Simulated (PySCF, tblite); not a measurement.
# C₃H₁₁BF₂Si₂: geometry, infrared bands and NMR shifts

Aim: predict the infrared bands and NMR shifts of C₃H₁₁BF₂Si₂ (`FB(F)CC[SiH2]C[SiH3]`).

The runs use tblite 0.8.0 and PySCF 2.14.0, with density-fitted response routines of our own; the level of theory stands in each step. All values are computed, except where a source is named. Atoms count from 0, in the outputs and in this text.

## 1. The starting structure

19 atoms, charge 0, multiplicity 1; geometry from: force field or distance geometry start.

Bonds of the start (Å): F0–B1 1.46, B1–F2 1.44, B1–C3 1.59, C3–C4 1.51, C4–Si5 1.88, Si5–C6 1.87, C6–Si7 1.87, C3–H8 1.12, C3–H9 1.12, C4–H10 1.12, C4–H11 1.11, Si5–H12 1.47, Si5–H13 1.47, C6–H14 1.11, C6–H15 1.11, Si7–H16 1.47, Si7–H17 1.47, Si7–H18 1.46.

## 2. Relaxing the molecule with GFN2-xTB

The job: settings as JSON, then the geometry in Å.

```
{"job": {"kind": "relax", "xc": "GFN2-xTB", "basis": "xTB"}, "charge": 0, "multiplicity": 1}
F      4.233300     0.524500     0.491700
B      2.853900     0.996600     0.410300
F      2.582200     2.399900     0.541300
C      1.667400    -0.044400     0.236800
C      0.890800     0.213300    -1.037300
Si    -0.488300    -1.041800    -1.280900
C     -1.667600    -1.041000     0.166200
Si    -2.455900     0.640700     0.367100
H      2.099000    -1.081200     0.226800
H      0.990100     0.040600     1.127300
H      1.567900     0.143000    -1.923500
H      0.438000     1.227300    -1.020000
H      0.103900    -2.378700    -1.400900
H     -1.217800    -0.723400    -2.511600
H     -1.126200    -1.296800     1.101500
H     -2.461800    -1.799000     0.000300
H     -3.131100     1.014900    -0.887800
H     -3.452100     0.577300     1.449600
H     -1.435600     1.637400     0.701000
```

Command:

```bash
$ OMP_NUM_THREADS=1 python probes_run.py task.json out
```

One launch serves the whole session: the jobs run in the order shown.

The program printed:

```text
step      E/eV     max force
  0    -714.20629    3.657
  1    -714.64569    2.470
  2    -714.80585    2.593
  3    -714.87371    0.677
  4    -714.89975    0.390
  5    -714.91490    0.268
  6    -714.91974    0.205
  7    -714.92536    0.133
  8    -714.92772    0.160
  9    -714.92996    0.129
 10    -714.93186    0.117
 11    -714.93378    0.097
 12    -714.93524    0.094
 13    -714.93637    0.083
 14    -714.93738    0.093
 15    -714.93842    0.083
 16    -714.93938    0.079
 17    -714.94016    0.063
 18    -714.94081    0.065
 19    -714.94147    0.061
 20    -714.94217    0.065
 21    -714.94285    0.060
 22    -714.94346    0.055
 23    -714.94403    0.054
 24    -714.94462    0.067
 25    -714.94523    0.063
 26    -714.94580    0.061
 27    -714.94630    0.056
 28    -714.94675    0.069
 29    -714.94714    0.053
 30    -714.94744    0.041
 31    -714.94769    0.035
 32    -714.94791    0.047
 33    -714.94811    0.045
 34    -714.94825    0.032
 35    -714.94835    0.024
 36    -714.94844    0.031
 37    -714.94854    0.041
 38    -714.94864    0.032
 39    -714.94873    0.020
 40    -714.94881    0.018
 41    -714.94890    0.035
 42    -714.94900    0.041
 43    -714.94910    0.031
 44    -714.94920    0.030
 45    -714.94932    0.024
 46    -714.94946    0.037
 47    -714.94958    0.037
 48    -714.94968    0.030
 49    -714.94977    0.026
 50    -714.94986    0.028
 51    -714.94996    0.035
 52    -714.95004    0.027
 53    -714.95012    0.021
 54    -714.95019    0.021
 55    -714.95025    0.016
 56    -714.95029    0.013
 57    -714.95032    0.015
 58    -714.95035    0.015
 59    -714.95041    0.021
 60    -714.95050    0.029
 61    -714.95062    0.032
 62    -714.95073    0.030
 63    -714.95081    0.020
 64    -714.95089    0.028
 65    -714.95099    0.032
 66    -714.95111    0.031
 67    -714.95123    0.035
 68    -714.95136    0.031
 69    -714.95156    0.046
 70    -714.95182    0.053
 71    -714.95206    0.036
 72    -714.95221    0.027
 73    -714.95232    0.027
 74    -714.95247    0.044
 75    -714.95271    0.055
 76    -714.95295    0.045
 77    -714.95311    0.025
 78    -714.95319    0.020
 79    -714.95327    0.036
 80    -714.95340    0.047
 81    -714.95363    0.041
 82    -714.95381    0.025
 83    -714.95386    0.020
 84    -714.95392    0.014
 85    -714.95398    0.018
 86    -714.95404    0.016
 87    -714.95407    0.017
 88    -714.95411    0.015
 89    -714.95415    0.015
 90    -714.95421    0.018
 91    -714.95427    0.014
 92    -714.95430    0.014
 93    -714.95433    0.013
 94    -714.95436    0.014
 95    -714.95442    0.019
 96    -714.95448    0.020
 97    -714.95454    0.022
 98    -714.95460    0.019
 99    -714.95466    0.015
100    -714.95471    0.017
101    -714.95473    0.012
102    -714.95475    0.012
103    -714.95477    0.010
```

Relaxation path: (not every step is listed)

```csv
step,energy from step 0 (eV),largest force (eV/Å)
0,0.0000,3.6566
1,-0.4394,2.4702
2,-0.5996,2.5929
3,-0.6674,0.6770
4,-0.6935,0.3905
5,-0.7086,0.2680
6,-0.7135,0.2048
7,-0.7191,0.1330
8,-0.7214,0.1605
17,-0.7339,0.0626
26,-0.7395,0.0609
35,-0.7421,0.0242
44,-0.7429,0.0297
53,-0.7438,0.0209
62,-0.7444,0.0296
71,-0.7458,0.0364
80,-0.7471,0.0470
89,-0.7479,0.0152
98,-0.7483,0.0188
99,-0.7484,0.0149
100,-0.7484,0.0173
101,-0.7484,0.0115
102,-0.7485,0.0122
103,-0.7485,0.0096
```

Close pairs (by a distance rule), those that changed most:

```csv
bond,before (Å),after (Å),change (Å)
F0–B1,1.460,1.320,-0.140
B1–F2,1.435,1.320,-0.115
C6–Si7,1.868,1.903,+0.035
Si5–C6,1.867,1.900,+0.033
C3–H8,1.123,1.090,-0.033
C3–H9,1.122,1.091,-0.031
C3–C4,1.514,1.545,+0.031
C4–H10,1.117,1.090,-0.027
```

The next job starts from the end point, and lists it.

## 3. Infrared spectrum with GFN2-xTB

The job: settings as JSON, then the geometry in Å.

```
{"job": {"kind": "ir", "xc": "GFN2-xTB", "basis": "xTB"}, "charge": 0, "multiplicity": 1}
F      4.055117     0.796045     0.188588
B      2.780912     1.053405     0.419541
F      2.544054     2.325454     0.682239
C      1.636518    -0.022327     0.302146
C      0.953409     0.127436    -1.075744
Si    -0.452225    -1.132060    -1.334544
C     -1.700628    -1.029388     0.093961
Si    -2.422249     0.692673     0.463547
H      2.024393    -1.036991     0.397233
H      0.881248     0.119567     1.076189
H      1.704051     0.008784    -1.857635
H      0.566754     1.142599    -1.170083
H      0.137732    -2.479266    -1.390946
H     -1.108828    -0.834361    -2.613573
H     -1.237712    -1.415727     1.002646
H     -2.524202    -1.708033    -0.127672
H     -3.081808     1.217646    -0.733703
H     -3.404763     0.574401     1.546667
H     -1.361576     1.609395     0.889051
```

The program printed:

```text
mode    cm-1     km/mol
  1      18.8      0.06
  2      30.0      0.52
  3      66.9      0.30
  4      76.5      0.28
  5     105.4      1.09
  6     129.8      0.19
  7     132.2      0.09
  8     184.4      0.12
  9     256.3      3.62
 10     302.0      1.97
 11     436.8     28.11
 12     462.0     45.24
 13     496.7     17.27
 14     514.7     45.17
 15     541.6     41.33
 16     573.6     21.89
 17     636.7     33.42
 18     685.7     96.89
 19     708.3     49.59
 20     730.3     74.85
 21     762.5    165.97
 22     773.6    223.13
 23     777.2    130.30
 24     790.0    291.10
 25     798.3    248.90
 26     805.4    385.47
 27     830.4     97.23
 28     865.0     42.59
 29    1019.2      1.89
 30    1035.6      2.49
 31    1066.3      2.60
 32    1136.8     85.94
 33    1194.6     65.98
 34    1246.2    202.69
 35    1260.5    363.99
 36    1283.4    230.29
 37    1314.9     90.79
 38    1457.3      0.80
 39    1475.8      3.65
 40    1484.2      5.77
 41    2191.9    364.89
 42    2221.6    133.95
 43    2232.8    423.60
 44    2248.6    332.28
 45    2257.1    335.71
 46    2971.4     40.05
 47    2977.1     21.32
 48    2985.7     16.57
 49    2991.0     43.10
 50    2994.1     35.50
 51    2999.6     35.69
```

Which atoms move in the most intense modes:

```csv
cm⁻¹,km/mol,atoms
790,291.1,"H16 43 %, H18 30 %"
798,248.9,"H17 39 %, H18 22 %, H16 13 %"
805,385.5,"H17 25 %, H18 24 %, Si7 17 %, H16 11 %"
1260,364.0,"B1 63 %, F2 12 %"
2192,364.9,H12 93 %
2233,423.6,H17 89 %
2249,332.3,H18 89 %
2257,335.7,H16 92 %
```

## 4. Shielding tensors: PBE0/pcSseg-1

Settings changed since step 3:

```diff
@@ -1,2 +1,2 @@
-{"job": {"kind": "ir", "xc": "GFN2-xTB", "basis": "xTB"}, "charge": 0, "multiplicity": 1}
+{"job": {"kind": "nmr", "xc": "PBE0", "basis": "pcSseg-1"}, "charge": 0, "multiplicity": 1}
 F      4.055117     0.796045     0.188588
```

Method: GIAO PBE0/pcSseg-1 NMR shielding, non-relativistic, gas phase.

The program printed:

```text
coarse grid: 16584 points
cycle   1  E = -923.7775310250  dE =  4.578e-01  |g| = 7.112e-01  |ddm| = 3.748e+00
cycle   2  E = -923.7219939976  dE =  5.554e-02  |g| = 9.373e-01  |ddm| = 9.512e-01
cycle   3  E = -923.8715538146  dE = -1.496e-01  |g| = 5.253e-02  |ddm| = 5.434e-01
cycle   4  E = -923.8719657613  dE = -4.119e-04  |g| = 2.676e-02  |ddm| = 5.506e-02
cycle   5  E = -923.8721193806  dE = -1.536e-04  |g| = 5.523e-03  |ddm| = 2.301e-02
cycle   6  E = -923.8721268172  dE = -7.437e-06  |g| = 1.348e-03  |ddm| = 6.952e-03
final grid: 150984 points
cycle   7  E = -923.9253244156  dE = -5.722e-05  |g| = 8.172e-03  |ddm| = 2.513e-02
cycle   8  E = -923.9253146381  dE =  9.777e-06  |g| = 1.014e-02  |ddm| = 1.542e-02
cycle   9  E = -923.9253412298  dE = -2.659e-05  |g| = 5.087e-04  |ddm| = 8.682e-03
cycle  10  E = -923.9253412736  dE = -4.378e-08  |g| = 1.987e-04  |ddm| = 5.644e-04
cycle  11  E = -923.9253412802  dE = -6.603e-09  |g| = 5.418e-05  |ddm| = 1.416e-04
cycle  12  E = -923.9253412806  dE = -4.720e-10  |g| = 1.185e-05  |ddm| = 4.323e-05
converged SCF energy = -923.9253412806

GIAO shielding tensors (ppm)
atom      isotropic    diamagn.    paramagn.     s11        s22        s33       span
  0 F      243.905     464.269    -220.363     76.709    295.239    359.768    283.060
  1 B       72.048     193.377    -121.328     44.258     79.791     92.096     47.838
  2 F      247.759     468.715    -220.956     80.349    295.815    367.113    286.764
  3 C      178.326     256.651     -78.325    172.386    179.372    183.219     10.833
  4 C      181.694     255.371     -73.676    172.402    182.808    189.873     17.471
  5 Si     385.217     881.095    -495.878    348.411    385.398    421.842     73.431
  6 C      202.294     258.064     -55.770    197.139    200.214    209.528     12.388
  7 Si     426.275     880.180    -453.905    401.663    409.634    467.526     65.864
  8 H       31.015      32.680      -1.665     26.264     29.856     36.926     10.662
  9 H       30.874      35.765      -4.891     25.716     31.301     35.605      9.890
 10 H       31.098      31.865      -0.767     25.417     29.919     37.958     12.541
 11 H       30.991      34.546      -3.555     27.017     29.735     36.222      9.205
 12 H       27.369      29.865      -2.496     23.412     25.578     33.117      9.706
 13 H       27.356      29.890      -2.534     23.777     25.367     32.925      9.148
 14 H       31.764      33.760      -1.996     27.149     29.372     38.771     11.622
 15 H       31.913      29.676       2.237     26.075     28.676     40.989     14.915
 16 H       27.830      29.447      -1.617     24.493     25.793     33.204      8.711
 17 H       27.595      28.786      -1.191     23.908     25.102     33.776      9.868
 18 H       27.746      30.772      -3.027     23.226     28.133     31.877      8.651
```

Wall time 84 s (1 thread of Arm Neoverse N1, shared host); peak memory 0.89 GiB.

The references, computed at this level on geometries of the same kind, shield at (ppm): 1H TMS 31.72, 13C TMS 186.9, 29Si TMS 349.2, 19F CFCl3 170.9, 11B BF3·OEt2 100.1. Their shielding less the atom's gives the shift. The references are single molecules in the gas phase, so shifts against H2O, NH3, PH3, H3PO4 or CFCl3 are not on the usual liquid scales and can be off by tens of ppm. Atoms listed in one row are averaged.

```csv
atoms,environment,σ (ppm),δ (ppm),δ scaled to CDCl3
C3,sp3 CH2 bonded to B,178.3,8.6,6.5
C4,sp3 CH2 bonded to Si,181.7,5.2,3.2
C6,sp3 CH2 bonded to 2 Si,202.3,-15.4,-16.9
"H12, H13",hydrogen on a silicon bonded to 2 C,27.36,4.35,–
"H16, H17, H18",hydrogen on a silicon bonded to C,27.72,3.99,–
"H8, H9",hydrogen on an sp3 CH2 bonded to B,30.94,0.77,0.83
"H10, H11",hydrogen on an sp3 CH2 bonded to Si,31.04,0.67,0.74
"H14, H15",hydrogen on an sp3 CH2 bonded to 2 Si,31.84,-0.12,-0.01
"F0, F2",fluorine bonded to B,245.8,-74.9,–
B1,"boron bonded to C, 2 F",72.0,28.0,–
Si5,"silicon bonded to 2 C, 2 H",385.2,-36.1,–
Si7,"silicon bonded to C, 3 H",426.3,-77.1,–
```

The scaled column applies a straight-line fit of computed shieldings to shifts measured in CDCl3, and one for carbons that bear F (root-mean-square error 0.16 ppm for H, 1.9 ppm for C).

The run also stored atomic charges by several schemes (e):

```csv
atoms,Mulliken,IAO,Hirshfeld,ESP fit
"F0, F2",-0.29,-0.32,-0.14,-0.29
B1,0.76,0.74,0.32,0.67
C3,-0.46,-0.45,-0.15,-0.31
C4,-0.60,-0.52,-0.15,-0.23
Si5,0.67,0.76,0.34,0.39
C6,-0.86,-0.82,-0.24,-0.42
Si7,0.48,0.60,0.32,0.44
```

Mayer bond orders: F0–B1 1.13, B1–F2 1.12, B1–C3 0.97, C3–C4 1.02, C4–Si5 0.89, Si5–C6 0.92, C6–Si7 0.92.

Orbitals, density, ELF and potential are computed afterwards from the orbital file.

Frontier orbitals at PBE0/pcSseg-1, with the share of their density that lies nearest to each atom:

```csv
orbital,energy (eV),lies on
HOMO,-8.45,C4 29 %; Si5 14 %; C3 10 %
LUMO,0.11,"B1 40 %; F0, F2 about 9 % each"
```

ELF in a plane through or near 6 of the atoms.

Ten even steps from '0' (0.00) to '9' (1.00):
```
0000000000000000000000000000
0000000000000000000000000000
0000000000000000000000000000
0000000000000000000022000000
0000000000000002100499400000
0000000120000027514999930000
0000000220011006636999960000
0000321123289401223899830000
0002676359699800266432100000
0002787378258302577510000000
0001686136444004623751000000
0000242028961016738999000000
0000000015610124658999000000
0000000000000897311572000000
0000000000006999700000000000
0000000000028999900000000000
0000000000007999700000000000
0000000000000464000000000000
0000000000000000000000000000
0000000000000000000000000000
```
The map spans 13.5 Å across and 10.6 Å up, centred on the molecule. Atoms in the plane (x, y in Å): C3 (-1.6, 0.1), C6 (1.9, -0.4), H9 (-0.9, 0.8), H12 (0.3, -2.7), H15 (2.8, -1.0), H17 (3.3, 2.0).

log10 of the density (e/Å³) in the same plane.

Ten even steps from '0' (-4.0) to '9' (0.9):
```
0000000000000000000000000000
0000000000000000000000000000
0000000000000001111111000000
0000001111000122233333210000
0000012333201233344444321000
0000124554322334555666431000
0001345565444445566787532000
0023566666666545566776532000
0035787777788655677665321000
0035798778987656787754320000
0035777667887556898765310000
0013555567776567788875310000
0001233345655666777765210000
0000000133445677655543100000
0000000012245787643321000000
0000000000234676532200000000
0000000000134555432100000000
0000000000012333321000000000
0000000000001121100000000000
0000000000000000000000000000
```
The map spans 13.5 Å across and 10.6 Å up, centred on the molecule. Atoms in the plane (x, y in Å): C3 (-1.6, 0.1), C6 (1.9, -0.4), H9 (-0.9, 0.8), H12 (0.3, -2.7), H15 (2.8, -1.0), H17 (3.3, 2.0).

On the surface of density 0.002 e/bohr³ the electrostatic potential runs from -0.81 V near F2 to 1.47 V near B1.

## 5. Results

```
                                                                 quantity                              value
                                strongest single infrared mode (GFN2-xTB)              2233 cm⁻¹, 424 km/mol
                                             zero-point energy (GFN2-xTB)                      82.3 kcal/mol
                                   13C shifts against TMS (PBE0/pcSseg-1)                8.6, 5.2, -15.4 ppm
   1H shifts against TMS (PBE0/pcSseg-1, means over atoms taken as alike)  4.35, 3.99, 0.77, 0.67, -0.12 ppm
19F shifts against CFCl3 (PBE0/pcSseg-1, means over atoms taken as alike)                          -74.9 ppm
                              11B shifts against BF3·OEt2 (PBE0/pcSseg-1)                           28.0 ppm
                                  29Si shifts against TMS (PBE0/pcSseg-1)                   -36.1, -77.1 ppm
                                    surface potential, least and greatest                 -0.81 V and 1.47 V
```

What this shows: The optimisation took 103 steps and gained 0.748 eV; among the close pairs (by a distance rule), F0–B1 changed most, from 1.460 to 1.320 Å. All 51 modes are real, so the xTB geometry is a minimum. The strongest single mode, at 2233 cm⁻¹, moves mainly H17. Unscaled tight-binding wavenumbers are off by several per cent, some by more. Its intensities can rank the bands wrongly. At PBE0/pcSseg-1: Shielding is most anisotropic at F0, F2 (span 285 ppm, paramagnetic term -221 ppm).
